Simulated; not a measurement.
# ThTe2 (rutile): the equilibrium volume, part 2 of 3

Aim: the volume at which the pressure of ThTe2 (rutile) vanishes. This structure was made by substitution into a known type, so it needn't be the compound's stable form.

DFT PBEsol, scalar-relativistic, plane waves, PAW. The steps go on from the part before.

## (4) Volume 47.630 Å³/atom, shape and atoms relaxed (PBEsol, 4×4×4 mesh)

Contents of input.yaml:

```yaml
crystal:
  lattice:
    - [7.8465580167, 0.0, 0.0]
    - [0.0, 7.8465580167, 0.0]
    - [0.0, 0.0, 4.6416978027]
  atoms:
    - { symbol: Th, position: [0.0, 0.0, 0.0] }
    - { symbol: Th, position: [0.5, 0.5, 0.5] }
    - { symbol: Te, position: [0.3127267494, 0.3127267494, 0.0] }
    - { symbol: Te, position: [0.8127267494, 0.1872732506, 0.5] }
    - { symbol: Te, position: [0.1872732506, 0.8127267494, 0.5] }
    - { symbol: Te, position: [0.6872732506, 0.6872732506, 0.0] }
basis:
  ecutwfc: 420
  ecutrho_ratio: 4
kpoints:
  mp_grid: { grid: [4, 4, 4] }
hamiltonian:
  xc: pbesol
scf:
  occupations: { method: gaussian, width: 0.05 }
output:
  forces: true
  stress: true
  eigenvalues: true
relax:
  f_tol: 0.04
  max_steps: 40
  cell: { stress_tol: 0.4, fix: [volume] }
```

Standard output:

```text
Warning: RAYON_NUM_THREADS=4 ignored (pool sized by the plan → 4); use --threads N
Engine: dft, x86_64-unknown-linux-gnu
Pseudopotentials: kind: paw
Pseudopotential: Th, paw, valence charge 12, recommended cutoff 420 eV (normal), Th.paw
Pseudopotential: Te, paw, valence charge 16, recommended cutoff 420 eV (normal), Te.paw
Functional definition: PBEsol
  exchange = pbesol_x
  correlation = pbesol_c
Crystal: 6 atoms, lattice volume = 285.782 Å³
Basis set: ecut = 420 eV, 5615 PW (Γ), exchange–correlation on 108×108×64 points (8 copies of the dense FFT grid, shifted against one another)
Bands: 53, of which v1, the nominal top of the filled ones, is band 44 counted from 1 (43 counted from 0)
Symmetry: 16 space group operations
Space group: P42/mnm (ITA 136), of the structure as read, at distance tolerance 6.6e-5 Å
k-points: 18 of 64
Non-local potential: Th, projectors of the file, l = 0: 3, l = 1: 2, l = 2: 2, l = 3: 3
Non-local potential: Te, projectors of the file, l = 0: 2, l = 1: 2, l = 2: 2, l = 3: 2
PAW form: soft (Blöchl's): semilocal exchange-correlation on the pseudo side does not see the compensation charge
PAW frozen core: Th, regenerated for the run's functional, and the local potential with it (the file was generated under x = pbe(κ = 0.804, μ = 0.2195149727645171), c = pbe(β = 0.06672455060314922))
PAW frozen core: Te, regenerated for the run's functional, and the local potential with it (the file was generated under x = pbe(κ = 0.804, μ = 0.2195149727645171), c = pbe(β = 0.06672455060314922))
PAW one-centre angular grid: Th, 590 points (default); XC on 64 Gauss nodes
PAW one-centre angular grid: Te, 590 points (default); XC on 64 Gauss nodes
Initial density: superposition of atomic densities (neutral atoms: chi_scale 0, normalization atom), corrected by the library's trained network
Initial wavefunctions: pseudopotential atomic-orbital guess
Functional: x = pbesol(κ = 0.804, μ = 0.12345679012345678), c = pbesol(β = 0.046)
SCF iter   1: F=—  HF=-53723.237627 eV  |F-HF|=—  |Δ(HF+E_count)|=         —  Δρ=2.43e-3  dr2=2.46e-2  ethr=1.77e-3  ⟨swp⟩=7.1  Hψ=3440  notcnv=0
preconditioner: auto → Resta (q_TF=auto, 2.242 Å⁻¹)  ε∞=6.4  [insulator: Δε(μ)=0.932 eV  Ē_g=5.359 eV  σ=0.050 eV  W_gap=1.00  n_scr=46 (ndim 8)  ℏωp=12.4 eV  f_vac=0.132  D(μ)=0.00/eV (n_scr^D=0)  ε∞_Penn≈6.4]
SCF iter   2: F=—  HF=-53723.229733 eV  |F-HF|=—  |Δ(HF+E_count)|=   7.89e-3  Δρ=1.28e-3  dr2=3.51e-3  ethr=2.80e-5  ⟨swp⟩=3.6  Hψ=2024  notcnv=0  defer=68
SCF iter   3: F=—  HF=-53723.230968 eV  |F-HF|=—  |Δ(HF+E_count)|=   1.23e-3  Δρ=4.69e-4  dr2=6.27e-4  ethr=3.99e-6  ⟨swp⟩=2.7  Hψ=1591  notcnv=0  defer=68
SCF iter   4: F=—  HF=-53723.231301 eV  |F-HF|=—  |Δ(HF+E_count)|=   3.33e-4  Δρ=9.05e-5  dr2=3.02e-5  ethr=7.12e-7  ⟨swp⟩=2.0  Hψ=1102  notcnv=0  defer=68
SCF iter   5: F=—  HF=-53723.231423 eV  |F-HF|=—  |Δ(HF+E_count)|=   1.21e-4  Δρ=2.56e-5  dr2=2.74e-6  ethr=3.44e-8  ⟨swp⟩=2.0  Hψ=1206  notcnv=0  defer=45
SCF iter   6: F=—  HF=-53723.231426 eV  |F-HF|=—  |Δ(HF+E_count)|=   3.20e-6  Δρ=5.88e-6  dr2=2.54e-7  ethr=3.11e-9  ⟨swp⟩=2.0  Hψ=1291  notcnv=0  defer=43
SCF iter   7: F=-53723.231426 eV  HF=-53723.231426 eV  |F-HF|=6.77e-9  |Δ(HF+E_count)|=   1.56e-7  Δρ=1.92e-6  dr2=1.55e-8  ethr=1.14e-10  ⟨swp⟩=13.7  Hψ=4860  notcnv=0
SCF 1 converged in 7 iterations: F = -53723.231426 eV  dr2 = 1.55e-8
relax step   1: F+E_penalty+E_count = -53723.23142599 eV  Δ(F+E_penalty+E_count) = +0.000e0 eV  max|allowed force component| = 1.746e-1 eV/Å  Δτ_max = 0.0000 Å  P = -4.119 GPa  Ω = 285.782 Å³  fix = [volume]  reactions: volume -4.119 GPa  (7 SCF iters, dr2 threshold 1.00e-7 eV, accepted)
[... 13 lines left out ...]
relax step   2: F+E_penalty+E_count = -53723.26517001 eV  Δ(F+E_penalty+E_count) = -3.374e-2 eV  max|allowed force component| = 1.275e-2 eV/Å  Δτ_max = 0.0448 Å  P = -4.803 GPa  Ω = 285.782 Å³  energy of the carried Pulay correction = +1.794e-17 eV  fix = [volume]  reactions: volume -4.803 GPa  (7 SCF iters, dr2 threshold 6.00e-7 eV, accepted)
[... 9 lines left out ...]
relax step   3: F+E_penalty+E_count = -53723.26518732 eV  Δ(F+E_penalty+E_count) = -1.731e-5 eV  max|allowed force component| = 1.275e-2 eV/Å  Δτ_max = 0.0000 Å  P = -4.803 GPa  Ω = 285.782 Å³  fix = [volume]  reactions: volume -4.803 GPa  stress off target by 3.42e-1 GPa on what of the cell is left free  SCF on the basis re-selected at this cell (its energy is not comparable with the rows above)  (5 SCF iters)
basis re-selected at this cell: Δ(F+E_penalty+E_count) = -1.731e-5 eV, ΔP = -0.000 GPa vs the last step (what re-selecting the basis moved, of the pressure what is left beyond the Pulay correction that the steps carried, after the strain that the cell walked since its last selection, with what the two solves' SCF thresholds leave and, on support functions, any second-order correction that the steps lacked; it is no measure of the basis error at this ecutwfc). This SCF's stress stands 3.42e-1 GPa from its target on what of the cell is left free (relax.cell.stress_tol is 4.00e-1 GPa) and its largest allowed force component is 1.27e-2 eV/Å (relax.f_tol is 4.00e-2 eV/Å): within both
SCF converged after 5 iterations
Free energy (F): -53723.265187 eV
Harris-Foulkes:  -53723.265187 eV  (|F-HF|=2.12e-9)
Internal energy: -53723.265187 eV  (E = F + TS)
E sigma→0 (E₀):  -53723.265187 eV
Fermi energy:    6.136249 eV
--- Per-component energies (eV) ---
  E_band       = -1417.848510
  E_kinetic    = 1161.619062
  E_local      = -7889.132645  (includes V_loc(G=0)·N_el)
  E_nonlocal   = -907.485088
  E_hartree    = 4300.741388
  E_xc         = -1257.536393
  E_vxc        = -761.849350  (∫ρ·V_xc dr)
  E_paw        = -42090.427766  (= ΣΔE_a)
  E_vpaw       = -1622.484977  (= ΣTr[D̂ρ^β])
  E_aug_tail   = -0.000711  (compensation charges beyond the density's cutoff)
  E_ewald      = -7042.816952
  E_core_change = 1.773918  (= ΣΔE_core)
  E_smearing   = -0.000000  (= −TS)
  E_closure    = 0.000000  (closes the sum)
  Σ components = -53723.265187   (vs F -53723.265187, Δ=0.00e0)
--- Forces (eV/Å), atoms counted from 1 ---
  atom   1  Th     0.00000000    -0.00000000    -0.00000000
  atom   2  Th    -0.00000000    -0.00000000    -0.00000000
  atom   3  Te    -0.01274695    -0.01274695    -0.00000000
  atom   4  Te    -0.01274695     0.01274695    -0.00000000
  atom   5  Te     0.01274695    -0.01274695     0.00000000
  atom   6  Te     0.01274695     0.01274695     0.00000000
  max |Σ_I F_I| component: 3.47e-18 eV/Å
--- Stress (GPa, compression-positive) ---
       -4.974557       0.000000       0.000000
        0.000000      -4.974557       0.000000
        0.000000       0.000000      -4.461064
  P = ⅓ Tr σ = -4.8034 GPa (-48.034 kbar)
--- Band table (eV; the first three rows and the last of 18) ---
  k-point 0: bands = ["-34.4011", "-34.4006", "-29.9281", "-29.9279", "-29.9274", "-29.9274", "-29.9269", "-29.9269", "-29.9268", "-29.9268", "-29.9130", "-29.9129", "-29.9129", "-29.9124", "-29.8951", "-29.8951", "-29.8943", "-29.8942", "-29.8903", "-29.8901", "-29.8901", "-29.8898", "-12.2782", "-12.2782", "-12.2059", "-12.2059", "-12.1796", "-12.1712", "-4.7152", "-4.3066", "-3.9034", "-3.9034", "2.0022", "2.7755", "3.4074", "3.6620", "3.6620", "4.1614", "4.1614", "4.6896", "5.0646", "5.0936", "5.0936", "5.7187", "6.5538", "6.8354", "7.3617", "7.3617", "7.4336", "7.4844", "7.4865", "7.5043", "7.5043"]
[... 3 lines left out ...]
--- Relaxed structure (2 steps of the walk, 2 accepted, 1 SCFs on fresh bases) ---
  F+E_penalty+E_count = -53723.26518732 eV   max|allowed force component| = 1.275e-2 eV/Å   (the final SCF, on the basis selected at the relaxed cell)
  cell:  # Å, volume = 285.7822 Å³
    - [7.817434255796702, 0.0, 0.0]
    - [0.0, 7.817434255796702, 0.0]
    - [0.0, 0.0, 4.676347409005436]
  atoms:
    - { symbol: Th, position: [9.817960641026228e-35, -1.4738721294821316e-19, 0.0] }
    - { symbol: Th, position: [0.49999999999999994, 0.49999999999999994, 0.5] }
    - { symbol: Te, position: [0.30868873578093275, 0.30868873578093275, 0.0] }
    - { symbol: Te, position: [0.8086887357809327, 0.19131126421906722, 0.5] }
    - { symbol: Te, position: [0.19131126421906722, 0.8086887357809327, 0.5] }
    - { symbol: Te, position: [0.6913112642190672, 0.6913112642190672, 0.0] }
```

Wall time 58 s (4 threads of an x86-64 CPU, shared host); peak memory 0.86 GiB.

The steps of the relaxation:

```
step  energy from step 1 (meV/atom)  largest force component (eV/Å)  pressure (GPa)  volume (Å³/atom)
   1                            0.0                           0.175           -4.12            47.630
   2                           -5.6                           0.013           -4.80            47.630
   3                           -5.6                           0.013           -4.80            47.630
```

Step 1 is the start. Step 3 repeats the geometry before it on a plane-wave basis chosen anew for the final cell, which leaves the energy as it was.

Read off: volume 47.630 Å³/atom, pressure -4.80 GPa, mesh gap 0.84 eV.

## (5) Volume 45.249 Å³/atom, shape and atoms relaxed (PBEsol, 4×4×4 mesh)

Contents of input.yaml:

```yaml
crystal:
  lattice:
    - [7.6849097683, 0.0, 0.0]
    - [0.0, 7.6849097683, 0.0]
    - [0.0, 0.0, 4.5970719685]
  atoms:
    - { symbol: Th, position: [0.0, 0.0, 0.0] }
    - { symbol: Th, position: [0.5, 0.5, 0.5] }
    - { symbol: Te, position: [0.3086887358, 0.3086887358, 0.0] }
    - { symbol: Te, position: [0.8086887358, 0.1913112642, 0.5] }
    - { symbol: Te, position: [0.1913112642, 0.8086887358, 0.5] }
    - { symbol: Te, position: [0.6913112642, 0.6913112642, 0.0] }
basis:
  ecutwfc: 420
  ecutrho_ratio: 4
kpoints:
  mp_grid: { grid: [4, 4, 4] }
hamiltonian:
  xc: pbesol
scf:
  occupations: { method: gaussian, width: 0.05 }
output:
  forces: true
  stress: true
  eigenvalues: true
relax:
  f_tol: 0.04
  max_steps: 40
  cell: { stress_tol: 0.4, fix: [volume] }
```

Standard output:

```text
Warning: RAYON_NUM_THREADS=4 ignored (pool sized by the plan → 4); use --threads N
[... 7 set-up lines as earlier in the session ...]
Crystal: 6 atoms, lattice volume = 271.493 Å³
Basis set: ecut = 420 eV, 5291 PW (Γ), exchange–correlation on 108×108×64 points (8 copies of the dense FFT grid, shifted against one another)
Bands: 53, of which v1, the nominal top of the filled ones, is band 44 counted from 1 (43 counted from 0)
[... 1 set-up line as earlier in the session ...]
Space group: P42/mnm (ITA 136), of the structure as read, at distance tolerance 6.5e-5 Å
k-points: 18 of 64
[... 10 set-up lines as earlier in the session ...]
SCF iter   1: F=—  HF=-53723.629122 eV  |F-HF|=—  |Δ(HF+E_count)|=         —  Δρ=2.27e-3  dr2=1.62e-2  ethr=1.77e-3  ⟨swp⟩=7.2  Hψ=3453  notcnv=0
preconditioner: auto → Resta (q_TF=auto, 2.261 Å⁻¹)  ε∞=6.4  [insulator: Δε(μ)=0.799 eV  Ē_g=5.492 eV  σ=0.050 eV  W_gap=1.00  n_scr=46 (ndim 8)  ℏωp=12.7 eV  f_vac=0.113  D(μ)=0.00/eV (n_scr^D=0)  ε∞_Penn≈6.4]
SCF iter   2: F=—  HF=-53723.622853 eV  |F-HF|=—  |Δ(HF+E_count)|=   6.27e-3  Δρ=1.36e-3  dr2=3.54e-3  ethr=1.85e-5  ⟨swp⟩=2.9  Hψ=2014  notcnv=0  defer=52
SCF iter   3: F=—  HF=-53723.624300 eV  |F-HF|=—  |Δ(HF+E_count)|=   1.45e-3  Δρ=3.50e-4  dr2=3.52e-4  ethr=4.02e-6  ⟨swp⟩=2.0  Hψ=1675  notcnv=0  defer=52
SCF iter   4: F=—  HF=-53723.624394 eV  |F-HF|=—  |Δ(HF+E_count)|=   9.49e-5  Δρ=1.34e-4  dr2=6.10e-5  ethr=4.00e-7  ⟨swp⟩=2.9  Hψ=1634  notcnv=0  defer=52
SCF iter   5: F=—  HF=-53723.624590 eV  |F-HF|=—  |Δ(HF+E_count)|=   1.95e-4  Δρ=3.18e-5  dr2=5.46e-6  ethr=6.93e-8  ⟨swp⟩=2.4  Hψ=1408  notcnv=0  defer=48
SCF iter   6: F=—  HF=-53723.624599 eV  |F-HF|=—  |Δ(HF+E_count)|=   9.48e-6  Δρ=1.10e-5  dr2=7.88e-7  ethr=6.20e-9  ⟨swp⟩=3.0  Hψ=1741  notcnv=0  defer=48
SCF iter   7: F=-53723.624600 eV  HF=-53723.624600 eV  |F-HF|=4.24e-8  |Δ(HF+E_count)|=   7.53e-7  Δρ=4.03e-6  dr2=9.26e-8  ethr=1.14e-10  ⟨swp⟩=12.1  Hψ=5485  notcnv=0
SCF 1 converged in 7 iterations: F = -53723.624600 eV  dr2 = 9.26e-8
relax step   1: F+E_penalty+E_count = -53723.62459997 eV  Δ(F+E_penalty+E_count) = +0.000e0 eV  max|allowed force component| = 2.014e-1 eV/Å  Δτ_max = 0.0000 Å  P = -3.173 GPa  Ω = 271.493 Å³  fix = [volume]  reactions: volume -3.173 GPa  (7 SCF iters, dr2 threshold 1.00e-7 eV, accepted)
[... 13 lines left out ...]
relax step   2: F+E_penalty+E_count = -53723.67059037 eV  Δ(F+E_penalty+E_count) = -4.599e-2 eV  max|allowed force component| = 1.475e-3 eV/Å  Δτ_max = 0.0450 Å  P = -3.885 GPa  Ω = 271.493 Å³  energy of the carried Pulay correction = -4.588e-18 eV  fix = [volume]  reactions: volume -3.885 GPa  (7 SCF iters, dr2 threshold 6.00e-7 eV, accepted)
[... 8 lines left out ...]
relax step   3: F+E_penalty+E_count = -53723.67059643 eV  Δ(F+E_penalty+E_count) = -6.066e-6 eV  max|allowed force component| = 1.509e-3 eV/Å  Δτ_max = 0.0000 Å  P = -3.886 GPa  Ω = 271.493 Å³  fix = [volume]  reactions: volume -3.886 GPa  stress off target by 3.28e-1 GPa on what of the cell is left free  SCF on the basis re-selected at this cell (its energy is not comparable with the rows above)  (4 SCF iters)
basis re-selected at this cell: Δ(F+E_penalty+E_count) = -6.066e-6 eV, ΔP = -0.000 GPa vs the last step (what re-selecting the basis moved, of the pressure what is left beyond the Pulay correction that the steps carried, after the strain that the cell walked since its last selection, with what the two solves' SCF thresholds leave and, on support functions, any second-order correction that the steps lacked; it is no measure of the basis error at this ecutwfc). This SCF's stress stands 3.28e-1 GPa from its target on what of the cell is left free (relax.cell.stress_tol is 4.00e-1 GPa) and its largest allowed force component is 1.51e-3 eV/Å (relax.f_tol is 4.00e-2 eV/Å): within both
SCF converged after 4 iterations
Free energy (F): -53723.670596 eV
Harris-Foulkes:  -53723.670596 eV  (|F-HF|=9.41e-9)
Internal energy: -53723.670596 eV  (E = F + TS)
E sigma→0 (E₀):  -53723.670596 eV
Fermi energy:    6.749274 eV
--- Per-component energies (eV) ---
  E_band       = -1370.546709
  E_kinetic    = 1164.798961
  E_local      = -7636.660411  (includes V_loc(G=0)·N_el)
  E_nonlocal   = -907.262771
  E_hartree    = 4197.559820
  E_xc         = -1259.235247
  E_vxc        = -764.097094  (∫ρ·V_xc dr)
  E_paw        = -42090.452011  (= ΣΔE_a)
  E_vpaw       = -1622.447567  (= ΣTr[D̂ρ^β])
  E_aug_tail   = -0.000828  (compensation charges beyond the density's cutoff)
  E_ewald      = -7194.192027
  E_core_change = 1.773918  (= ΣΔE_core)
  E_smearing   = -0.000000  (= −TS)
  E_closure    = 0.000000  (closes the sum)
  Σ components = -53723.670596   (vs F -53723.670596, Δ=0.00e0)
--- Forces (eV/Å), atoms counted from 1 ---
  atom   1  Th     0.00000000    -0.00000000    -0.00000000
  atom   2  Th    -0.00000000    -0.00000000    -0.00000000
  atom   3  Te     0.00150863     0.00150863     0.00000000
  atom   4  Te     0.00150863    -0.00150863    -0.00000000
  atom   5  Te    -0.00150863     0.00150863     0.00000000
  atom   6  Te    -0.00150863    -0.00150863     0.00000000
  max |Σ_I F_I| component: 2.17e-19 eV/Å
--- Stress (GPa, compression-positive) ---
       -4.049866       0.000000       0.000000
        0.000000      -4.049866       0.000000
        0.000000       0.000000      -3.557118
  P = ⅓ Tr σ = -3.8856 GPa (-38.856 kbar)
--- Band table (eV; the first three rows and the last of 18) ---
  k-point 0: bands = ["-33.7315", "-33.7307", "-29.3977", "-29.3972", "-29.3967", "-29.3965", "-29.3964", "-29.3964", "-29.3962", "-29.3962", "-29.3803", "-29.3801", "-29.3801", "-29.3794", "-29.3650", "-29.3650", "-29.3642", "-29.3640", "-29.3601", "-29.3598", "-29.3598", "-29.3595", "-11.6506", "-11.6506", "-11.5661", "-11.5661", "-11.5493", "-11.5371", "-4.2742", "-3.7973", "-3.3710", "-3.3710", "2.3981", "3.2096", "3.7597", "4.1707", "4.1707", "4.6912", "4.6912", "5.1812", "5.6117", "5.6372", "5.6372", "6.4091", "7.0894", "7.4099", "7.9821", "7.9821", "8.0760", "8.1223", "8.1451", "8.1679", "8.1679"]
[... 3 lines left out ...]
--- Relaxed structure (2 steps of the walk, 2 accepted, 1 SCFs on fresh bases) ---
  F+E_penalty+E_count = -53723.67059643 eV   max|allowed force component| = 1.509e-3 eV/Å   (the final SCF, on the basis selected at the relaxed cell)
  cell:  # Å, volume = 271.4931 Å³
    - [7.636472403456475, -4.571474531440613e-34, 0.0]
    - [-4.571474531440613e-34, 7.636472403456475, 0.0]
    - [0.0, 0.0, 4.6555744358835565]
  atoms:
    - { symbol: Th, position: [3.0097485909029743e-19, 3.007342965558243e-34, 0.0] }
    - { symbol: Th, position: [0.5, 0.5, 0.5000000000000001] }
    - { symbol: Te, position: [0.3045463089322011, 0.3045463089322011, 0.0] }
    - { symbol: Te, position: [0.8045463089322011, 0.195453691067799, 0.5000000000000001] }
    - { symbol: Te, position: [0.195453691067799, 0.8045463089322011, 0.5000000000000001] }
    - { symbol: Te, position: [0.6954536910677991, 0.6954536910677991, 0.0] }
```

Wall time 56 s (4 threads of an x86-64 CPU, shared host); peak memory 0.83 GiB.

Relaxation path:

```
step  energy from step 1 (meV/atom)  largest force component (eV/Å)  pressure (GPa)  volume (Å³/atom)
   1                            0.0                           0.201           -3.17            45.249
   2                           -7.7                           0.001           -3.89            45.249
   3                           -7.7                           0.002           -3.89            45.249
```

Step 1 is the start. Step 3 repeats the geometry before it on a plane-wave basis chosen anew for the final cell, which leaves the energy as it was.

This gives: volume 45.249 Å³/atom, pressure -3.89 GPa, mesh gap 0.68 eV.

(Continued in part 3 of 3.)
